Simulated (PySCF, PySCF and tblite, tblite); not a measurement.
# C₆H₉N: a scan of pyramidal angle, part 2 of 4

PySCF and tblite. Atoms count from 0. Earlier steps stand in the parts before.

## 9. Shieldings, coordinate held at -26.8: PBE0/pcSseg-1

The job: settings as JSON, then the geometry in Å.

```
{"job": {"kind": "nmr", "xc": "PBE0", "basis": "pcSseg-1", "every": 1, "pop": false}, "charge": 0, "multiplicity": 1}
C      2.624725    -0.550263     0.162114
C      1.696295    -0.056071    -0.650666
C      0.299672     0.089081    -0.316678
C     -0.659753     0.580571    -1.104486
C     -1.985922     0.570569    -0.417155
N     -1.641934     0.210782     0.945213
C     -0.294262    -0.323484     1.006408
H      2.388202    -0.890642     1.155566
H      3.655502    -0.630208    -0.137826
H      1.968868     0.277501    -1.644188
H     -0.543294     0.939994    -2.111399
H     -2.671596    -0.141149    -0.911571
H     -2.467950     1.557409    -0.435997
H     -2.343499    -0.297546     1.460631
H      0.240490     0.120391     1.854532
H     -0.253352    -1.421450     1.115124
```

The log of the run:

```text
coarse grid: 13160 points
cycle   1  E = -288.2886054751  dE =  1.040e+00  |g| = 3.924e-01  |ddm| = 3.690e+00
cycle   2  E = -288.2872870452  dE =  1.318e-03  |g| = 4.207e-01  |ddm| = 8.393e-01
cycle   3  E = -288.3296186840  dE = -4.233e-02  |g| = 5.570e-02  |ddm| = 4.391e-01
cycle   4  E = -288.3300972132  dE = -4.785e-04  |g| = 2.663e-02  |ddm| = 6.103e-02
cycle   5  E = -288.3302480854  dE = -1.509e-04  |g| = 7.851e-03  |ddm| = 2.594e-02
cycle   6  E = -288.3302604267  dE = -1.234e-05  |g| = 3.502e-03  |ddm| = 9.678e-03
cycle   7  E = -288.3302635639  dE = -3.137e-06  |g| = 2.857e-04  |ddm| = 3.364e-03
final grid: 126592 points
cycle   8  E = -288.3708344012  dE = -3.545e-05  |g| = 8.018e-03  |ddm| = 3.566e-02
cycle   9  E = -288.3708306483  dE =  3.753e-06  |g| = 9.104e-03  |ddm| = 1.652e-02
cycle  10  E = -288.3708510391  dE = -2.039e-05  |g| = 8.498e-04  |ddm| = 9.068e-03
cycle  11  E = -288.3708511897  dE = -1.506e-07  |g| = 2.293e-04  |ddm| = 8.136e-04
cycle  12  E = -288.3708512006  dE = -1.087e-08  |g| = 7.755e-05  |ddm| = 2.338e-04
cycle  13  E = -288.3708512019  dE = -1.308e-09  |g| = 3.262e-05  |ddm| = 9.312e-05
cycle  14  E = -288.3708512022  dE = -2.581e-10  |g| = 4.715e-06  |ddm| = 3.182e-05
converged SCF energy = -288.3708512022

GIAO shielding tensors (ppm)
atom      isotropic    diamagn.    paramagn.     s11        s22        s33       span
  0 C       66.155     255.388    -189.233    -39.277     71.126    166.614    205.891
  1 C       47.392     250.124    -202.732    -67.802     52.197    157.783    225.585
  2 C       39.246     260.073    -220.827    -63.575     49.066    132.248    195.823
  3 C       49.408     253.134    -203.726    -43.061     56.896    134.389    177.450
  4 C      127.072     245.267    -118.195    103.875    122.675    154.667     50.791
  5 N      236.426     321.150     -84.725    160.369    237.625    311.283    150.914
  6 C      130.338     243.885    -113.547    108.406    124.333    158.274     49.868
  7 H       26.558      32.376      -5.818     23.698     24.965     31.011      7.312
  8 H       26.327      28.012      -1.686     24.454     25.270     29.256      4.802
  9 H       24.809      30.892      -6.082     22.780     23.480     28.169      5.388
 10 H       25.717      32.908      -7.190     24.732     24.817     27.603      2.871
 11 H       27.335      28.589      -1.255     23.031     25.833     33.140     10.110
 12 H       27.281      27.822      -0.540     22.516     25.653     33.675     11.159
 13 H       31.609      31.905      -0.296     21.771     30.919     42.138     20.367
 14 H       27.307      30.182      -2.875     21.904     27.042     32.975     11.071
 15 H       27.437      30.567      -3.130     22.593     27.146     32.572      9.979
```

It took 13 s on 1 thread of Intel Xeon 6975P-C, shared host; peak memory 0.82 GiB.

In short: HOMO -5.88 eV, LUMO -0.70 eV; dipole 1.01 D.

## 10. Shieldings, coordinate held at 36.2: PBE0/pcSseg-1

The job: settings as JSON, then the geometry in Å.

```
{"job": {"kind": "nmr", "xc": "PBE0", "basis": "pcSseg-1", "every": 1, "pop": false}, "charge": 0, "multiplicity": 1}
C      2.620492    -0.543399     0.170133
C      1.691524    -0.066389    -0.652467
C      0.286532     0.038611    -0.340018
C     -0.670604     0.548141    -1.117446
C     -1.996571     0.509133    -0.432142
N     -1.764562    -0.326335     0.752176
C     -0.314838    -0.394098     0.971970
H      2.380667    -0.902923     1.156466
H      3.657440    -0.589159    -0.115806
H      1.969805     0.285079    -1.638338
H     -0.551626     0.957666    -2.104449
H     -2.769057     0.044462    -1.057359
H     -2.335705     1.529650    -0.191155
H     -2.209474     0.095187     1.559434
H      0.038024     0.262498     1.782153
H     -0.041495    -1.423560     1.227857
```

The log of the run:

```text
coarse grid: 13160 points
cycle   1  E = -288.2887283698  dE =  1.011e+00  |g| = 3.880e-01  |ddm| = 3.676e+00
cycle   2  E = -288.2896585161  dE = -9.301e-04  |g| = 4.035e-01  |ddm| = 8.373e-01
cycle   3  E = -288.3290658304  dE = -3.941e-02  |g| = 5.817e-02  |ddm| = 4.338e-01
cycle   4  E = -288.3295907205  dE = -5.249e-04  |g| = 2.733e-02  |ddm| = 6.292e-02
cycle   5  E = -288.3297498359  dE = -1.591e-04  |g| = 8.174e-03  |ddm| = 2.761e-02
cycle   6  E = -288.3297632010  dE = -1.337e-05  |g| = 3.720e-03  |ddm| = 1.036e-02
cycle   7  E = -288.3297667549  dE = -3.554e-06  |g| = 3.004e-04  |ddm| = 3.583e-03
final grid: 126592 points
cycle   8  E = -288.3705531974  dE = -3.510e-05  |g| = 7.931e-03  |ddm| = 3.706e-02
cycle   9  E = -288.3705501935  dE =  3.004e-06  |g| = 8.813e-03  |ddm| = 1.655e-02
cycle  10  E = -288.3705696251  dE = -1.943e-05  |g| = 7.811e-04  |ddm| = 8.942e-03
cycle  11  E = -288.3705697510  dE = -1.259e-07  |g| = 2.384e-04  |ddm| = 8.060e-04
cycle  12  E = -288.3705697631  dE = -1.210e-08  |g| = 7.389e-05  |ddm| = 2.305e-04
cycle  13  E = -288.3705697642  dE = -1.147e-09  |g| = 3.118e-05  |ddm| = 8.844e-05
cycle  14  E = -288.3705697645  dE = -2.362e-10  |g| = 4.784e-06  |ddm| = 3.015e-05
converged SCF energy = -288.3705697645

GIAO shielding tensors (ppm)
atom      isotropic    diamagn.    paramagn.     s11        s22        s33       span
  0 C       65.877     255.435    -189.558    -39.382     70.392    166.622    206.004
  1 C       47.601     250.076    -202.475    -67.420     51.982    158.241    225.661
  2 C       39.295     260.354    -221.059    -63.684     50.109    131.459    195.143
  3 C       49.459     253.039    -203.580    -42.862     57.624    133.615    176.478
  4 C      125.929     245.891    -119.963     97.920    124.537    155.328     57.408
  5 N      228.969     318.964     -89.995    160.848    229.419    296.639    135.791
  6 C      129.185     244.420    -115.234    102.424    126.132    159.000     56.577
  7 H       26.541      32.416      -5.875     23.671     24.961     30.992      7.321
  8 H       26.314      28.026      -1.713     24.460     25.237     29.244      4.784
  9 H       24.801      30.911      -6.110     22.727     23.510     28.165      5.438
 10 H       25.745      32.995      -7.250     24.727     24.857     27.651      2.924
 11 H       27.410      27.941      -0.531     22.688     25.910     33.631     10.943
 12 H       27.492      29.096      -1.604     23.248     26.194     33.035      9.788
 13 H       31.032      31.743      -0.711     21.703     30.546     40.847     19.143
 14 H       27.594      31.084      -3.490     22.838     27.486     32.457      9.619
 15 H       27.450      30.284      -2.834     22.118     27.300     32.932     10.814
```

It took 13 s on 1 thread of Intel Xeon 6975P-C, shared host; peak memory 0.84 GiB.

Key values: HOMO -6.12 eV, LUMO -0.73 eV; dipole 1.36 D.

## 11. Shieldings, coordinate held at 13.9: PBE0/pcSseg-1

The job: settings as JSON, then the geometry in Å.

```
{"job": {"kind": "nmr", "xc": "PBE0", "basis": "pcSseg-1", "every": 1, "pop": false}, "charge": 0, "multiplicity": 1}
C      2.625025    -0.550131     0.155581
C      1.691799    -0.063085    -0.655906
C      0.291227     0.054687    -0.328508
C     -0.666818     0.554189    -1.113569
C     -1.996968     0.542714    -0.434397
N     -1.703598    -0.148581     0.791187
C     -0.295754    -0.361098     0.995888
H      2.391202    -0.907488     1.143678
H      3.658146    -0.606023    -0.141188
H      1.962539     0.286325    -1.644243
H     -0.541761     0.937740    -2.110348
H     -2.755214     0.005068    -1.024580
H     -2.369518     1.575186    -0.288081
H     -2.343294    -0.136061     1.561412
H      0.129244     0.248776     1.813838
H     -0.084019    -1.416474     1.220783
```

The log of the run:

```text
coarse grid: 13160 points
cycle   1  E = -288.2859109700  dE =  1.069e+00  |g| = 3.940e-01  |ddm| = 3.702e+00
cycle   2  E = -288.2825380718  dE =  3.373e-03  |g| = 4.338e-01  |ddm| = 8.252e-01
cycle   3  E = -288.3271121686  dE = -4.457e-02  |g| = 5.229e-02  |ddm| = 4.371e-01
cycle   4  E = -288.3275264177  dE = -4.142e-04  |g| = 2.649e-02  |ddm| = 5.897e-02
cycle   5  E = -288.3276772252  dE = -1.508e-04  |g| = 7.360e-03  |ddm| = 2.469e-02
cycle   6  E = -288.3276882945  dE = -1.107e-05  |g| = 3.139e-03  |ddm| = 8.796e-03
cycle   7  E = -288.3276907942  dE = -2.500e-06  |g| = 2.734e-04  |ddm| = 2.994e-03
final grid: 126592 points
cycle   8  E = -288.3684845914  dE = -3.529e-05  |g| = 7.696e-03  |ddm| = 3.608e-02
cycle   9  E = -288.3684815879  dE =  3.003e-06  |g| = 8.623e-03  |ddm| = 1.581e-02
cycle  10  E = -288.3685000506  dE = -1.846e-05  |g| = 8.105e-04  |ddm| = 8.491e-03
cycle  11  E = -288.3685001854  dE = -1.348e-07  |g| = 2.305e-04  |ddm| = 7.957e-04
cycle  12  E = -288.3685001964  dE = -1.101e-08  |g| = 7.446e-05  |ddm| = 2.225e-04
cycle  13  E = -288.3685001976  dE = -1.171e-09  |g| = 3.162e-05  |ddm| = 8.879e-05
cycle  14  E = -288.3685001978  dE = -2.434e-10  |g| = 3.855e-06  |ddm| = 2.979e-05
converged SCF energy = -288.3685001978

GIAO shielding tensors (ppm)
atom      isotropic    diamagn.    paramagn.     s11        s22        s33       span
  0 C       66.666     255.335    -188.669    -38.835     72.025    166.806    205.641
  1 C       47.323     250.261    -202.938    -67.951     52.444    157.475    225.426
  2 C       39.331     259.857    -220.526    -63.156     48.140    133.010    196.166
  3 C       49.420     253.318    -203.898    -42.904     56.431    134.733    177.636
  4 C      127.639     244.498    -116.860    107.997    120.797    154.122     46.125
  5 N      247.333     323.706     -76.373    160.036    253.042    328.922    168.886
  6 C      130.897     243.301    -112.404    112.452    122.571    157.667     45.215
  7 H       26.581      32.317      -5.737     23.746     25.006     30.991      7.246
  8 H       26.356      27.989      -1.634     24.465     25.297     29.304      4.839
  9 H       24.814      30.913      -6.099     22.814     23.450     28.179      5.365
 10 H       25.698      32.847      -7.149     24.753     24.791     27.551      2.798
 11 H       27.116      27.711      -0.595     22.329     25.462     33.557     11.228
 12 H       27.142      28.082      -0.940     22.642     25.500     33.283     10.641
 13 H       32.049      32.285      -0.236     21.687     31.084     43.377     21.690
 14 H       27.234      30.209      -2.975     22.118     26.923     32.659     10.541
 15 H       27.168      30.005      -2.837     21.765     26.855     32.884     11.119
```

It took 13 s on 1 thread of Intel Xeon 6975P-C, shared host; peak memory 0.82 GiB.

Key values: HOMO -5.66 eV, LUMO -0.67 eV; dipole 0.65 D.

## 12. Shieldings, coordinate held at -13.9: PBE0/pcSseg-1

The job: settings as JSON, then the geometry in Å.

```
{"job": {"kind": "nmr", "xc": "PBE0", "basis": "pcSseg-1", "every": 1, "pop": false}, "charge": 0, "multiplicity": 1}
C      2.623924    -0.551321     0.158942
C      1.694392    -0.055093    -0.651188
C      0.297614     0.086256    -0.316257
C     -0.661786     0.580149    -1.103246
C     -1.993986     0.557835    -0.428312
N     -1.653921     0.108357     0.894134
C     -0.291178    -0.339046     1.004443
H      2.390802    -0.890879     1.153520
H      3.653019    -0.635296    -0.145428
H      1.964733     0.276481    -1.645810
H     -0.540161     0.950105    -2.105481
H     -2.690989    -0.114550    -0.964920
H     -2.460239     1.555222    -0.404359
H     -2.356857    -0.208783     1.533078
H      0.214638     0.143815     1.852948
H     -0.191748    -1.432908     1.131653
```

The log of the run:

```text
coarse grid: 13160 points
cycle   1  E = -288.2860463630  dE =  1.068e+00  |g| = 3.941e-01  |ddm| = 3.702e+00
cycle   2  E = -288.2826227391  dE =  3.424e-03  |g| = 4.342e-01  |ddm| = 8.256e-01
cycle   3  E = -288.3272575310  dE = -4.463e-02  |g| = 5.230e-02  |ddm| = 4.376e-01
cycle   4  E = -288.3276720701  dE = -4.145e-04  |g| = 2.648e-02  |ddm| = 5.903e-02
cycle   5  E = -288.3278228230  dE = -1.508e-04  |g| = 7.343e-03  |ddm| = 2.467e-02
cycle   6  E = -288.3278338234  dE = -1.100e-05  |g| = 3.140e-03  |ddm| = 8.786e-03
cycle   7  E = -288.3278363256  dE = -2.502e-06  |g| = 2.724e-04  |ddm| = 2.996e-03
final grid: 126592 points
cycle   8  E = -288.3684935114  dE = -3.548e-05  |g| = 7.913e-03  |ddm| = 3.626e-02
cycle   9  E = -288.3684898248  dE =  3.687e-06  |g| = 9.000e-03  |ddm| = 1.621e-02
cycle  10  E = -288.3685097226  dE = -1.990e-05  |g| = 8.530e-04  |ddm| = 8.828e-03
cycle  11  E = -288.3685098741  dE = -1.515e-07  |g| = 2.252e-04  |ddm| = 8.075e-04
cycle  12  E = -288.3685098844  dE = -1.035e-08  |g| = 7.885e-05  |ddm| = 2.292e-04
cycle  13  E = -288.3685098858  dE = -1.372e-09  |g| = 3.180e-05  |ddm| = 9.393e-05
cycle  14  E = -288.3685098860  dE = -2.450e-10  |g| = 4.164e-06  |ddm| = 3.080e-05
converged SCF energy = -288.3685098860

GIAO shielding tensors (ppm)
atom      isotropic    diamagn.    paramagn.     s11        s22        s33       span
  0 C       66.568     255.335    -188.767    -38.935     71.877    166.763    205.698
  1 C       47.370     250.236    -202.866    -67.898     52.450    157.560    225.458
  2 C       39.344     259.842    -220.497    -63.087     48.109    133.011    196.098
  3 C       49.516     253.292    -203.777    -42.752     56.423    134.876    177.628
  4 C      127.639     244.504    -116.865    108.033    120.744    154.139     46.106
  5 N      247.138     323.681     -76.543    160.010    252.810    328.592    168.582
  6 C      130.856     243.330    -112.474    112.492    122.442    157.633     45.142
  7 H       26.577      32.318      -5.742     23.745     24.992     30.993      7.249
  8 H       26.351      27.989      -1.639     24.465     25.295     29.292      4.827
  9 H       24.814      30.899      -6.085     22.817     23.460     28.166      5.349
 10 H       25.703      32.842      -7.139     24.759     24.797     27.553      2.794
 11 H       27.145      28.075      -0.930     22.645     25.507     33.283     10.639
 12 H       27.117      27.718      -0.601     22.343     25.452     33.556     11.213
 13 H       32.038      32.268      -0.230     21.685     31.067     43.360     21.675
 14 H       27.158      30.040      -2.882     21.746     26.850     32.878     11.132
 15 H       27.243      30.185      -2.942     22.149     26.912     32.667     10.518
```

Run time: 13 s. Hardware: 1 thread of Intel Xeon 6975P-C, shared host; peak memory 0.82 GiB.

This run: HOMO -5.66 eV, LUMO -0.67 eV; dipole 0.64 D.

## 13. Shieldings, coordinate held at -37.3: PBE0/pcSseg-1

The job: settings as JSON, then the geometry in Å.

```
{"job": {"kind": "nmr", "xc": "PBE0", "basis": "pcSseg-1", "every": 1, "pop": false}, "charge": 0, "multiplicity": 1}
C      2.602450    -0.577829     0.168675
C      1.659043    -0.160311    -0.669548
C      0.278719     0.062926    -0.315342
C     -0.687197     0.544529    -1.101713
C     -1.975566     0.656479    -0.338647
N     -1.753512    -0.095925     0.899681
C     -0.300552    -0.192585     1.061633
H      2.397426    -0.781379     1.205678
H      3.618409    -0.725531    -0.154362
H      1.906821     0.043959    -1.703891
H     -0.597688     0.851655    -2.127886
H     -2.841552     0.284565    -0.890466
H     -2.167815     1.708505    -0.082878
H     -2.141773    -1.027965     0.796595
H      0.030629     0.594576     1.752063
H     -0.009572    -1.157337     1.479159
```

The log of the run:

```text
coarse grid: 13160 points
cycle   1  E = -288.2899100098  dE =  1.006e+00  |g| = 3.820e-01  |ddm| = 3.679e+00
cycle   2  E = -288.2934321553  dE = -3.522e-03  |g| = 3.845e-01  |ddm| = 8.260e-01
cycle   3  E = -288.3292004708  dE = -3.577e-02  |g| = 5.882e-02  |ddm| = 4.196e-01
cycle   4  E = -288.3297281944  dE = -5.277e-04  |g| = 2.863e-02  |ddm| = 6.762e-02
cycle   5  E = -288.3299057528  dE = -1.776e-04  |g| = 9.020e-03  |ddm| = 3.330e-02
cycle   6  E = -288.3299230694  dE = -1.732e-05  |g| = 3.827e-03  |ddm| = 1.167e-02
cycle   7  E = -288.3299268528  dE = -3.783e-06  |g| = 2.670e-04  |ddm| = 4.016e-03
final grid: 126592 points
cycle   8  E = -288.3711590675  dE = -3.738e-05  |g| = 7.837e-03  |ddm| = 4.131e-02
cycle   9  E = -288.3711565833  dE =  2.484e-06  |g| = 8.609e-03  |ddm| = 1.595e-02
cycle  10  E = -288.3711750839  dE = -1.850e-05  |g| = 7.468e-04  |ddm| = 8.572e-03
cycle  11  E = -288.3711751974  dE = -1.136e-07  |g| = 2.479e-04  |ddm| = 8.313e-04
cycle  12  E = -288.3711752104  dE = -1.294e-08  |g| = 8.078e-05  |ddm| = 2.565e-04
cycle  13  E = -288.3711752118  dE = -1.392e-09  |g| = 3.144e-05  |ddm| = 1.017e-04
cycle  14  E = -288.3711752120  dE = -2.499e-10  |g| = 6.159e-06  |ddm| = 3.531e-05
converged SCF energy = -288.3711752120

GIAO shielding tensors (ppm)
atom      isotropic    diamagn.    paramagn.     s11        s22        s33       span
  0 C       66.278     255.540    -189.262    -38.446     70.992    166.287    204.733
  1 C       47.822     250.594    -202.772    -67.457     51.879    159.043    226.500
  2 C       35.636     261.253    -225.617    -65.946     40.848    132.006    197.952
  3 C       46.443     253.796    -207.353    -46.485     51.627    134.187    180.672
  4 C      126.887     246.054    -119.167     91.821    132.663    156.177     64.357
  5 N      222.407     321.051     -98.644    167.366    234.415    265.439     98.073
  6 C      129.784     243.960    -114.176     96.548    133.561    159.244     62.696
  7 H       26.482      32.534      -6.053     23.639     24.860     30.946      7.307
  8 H       26.332      28.184      -1.853     24.469     25.215     29.311      4.842
  9 H       24.716      31.135      -6.419     22.323     23.591     28.235      5.912
 10 H       25.596      33.479      -7.883     24.346     24.959     27.482      3.136
 11 H       27.879      28.990      -1.111     23.747     26.307     33.583      9.836
 12 H       27.677      28.301      -0.624     22.792     26.404     33.835     11.043
 13 H       30.796      33.253      -2.457     21.529     29.777     41.081     19.552
 14 H       27.799      29.808      -2.009     22.525     27.500     33.371     10.846
 15 H       27.874      31.148      -3.274     23.257     27.488     32.877      9.619
```

Wall time 13 s (1 thread of Intel Xeon 6975P-C, shared host); peak memory 0.82 GiB.

Key values: HOMO -6.46 eV, LUMO -0.75 eV; dipole 1.22 D.

[end of part 2 of 4]
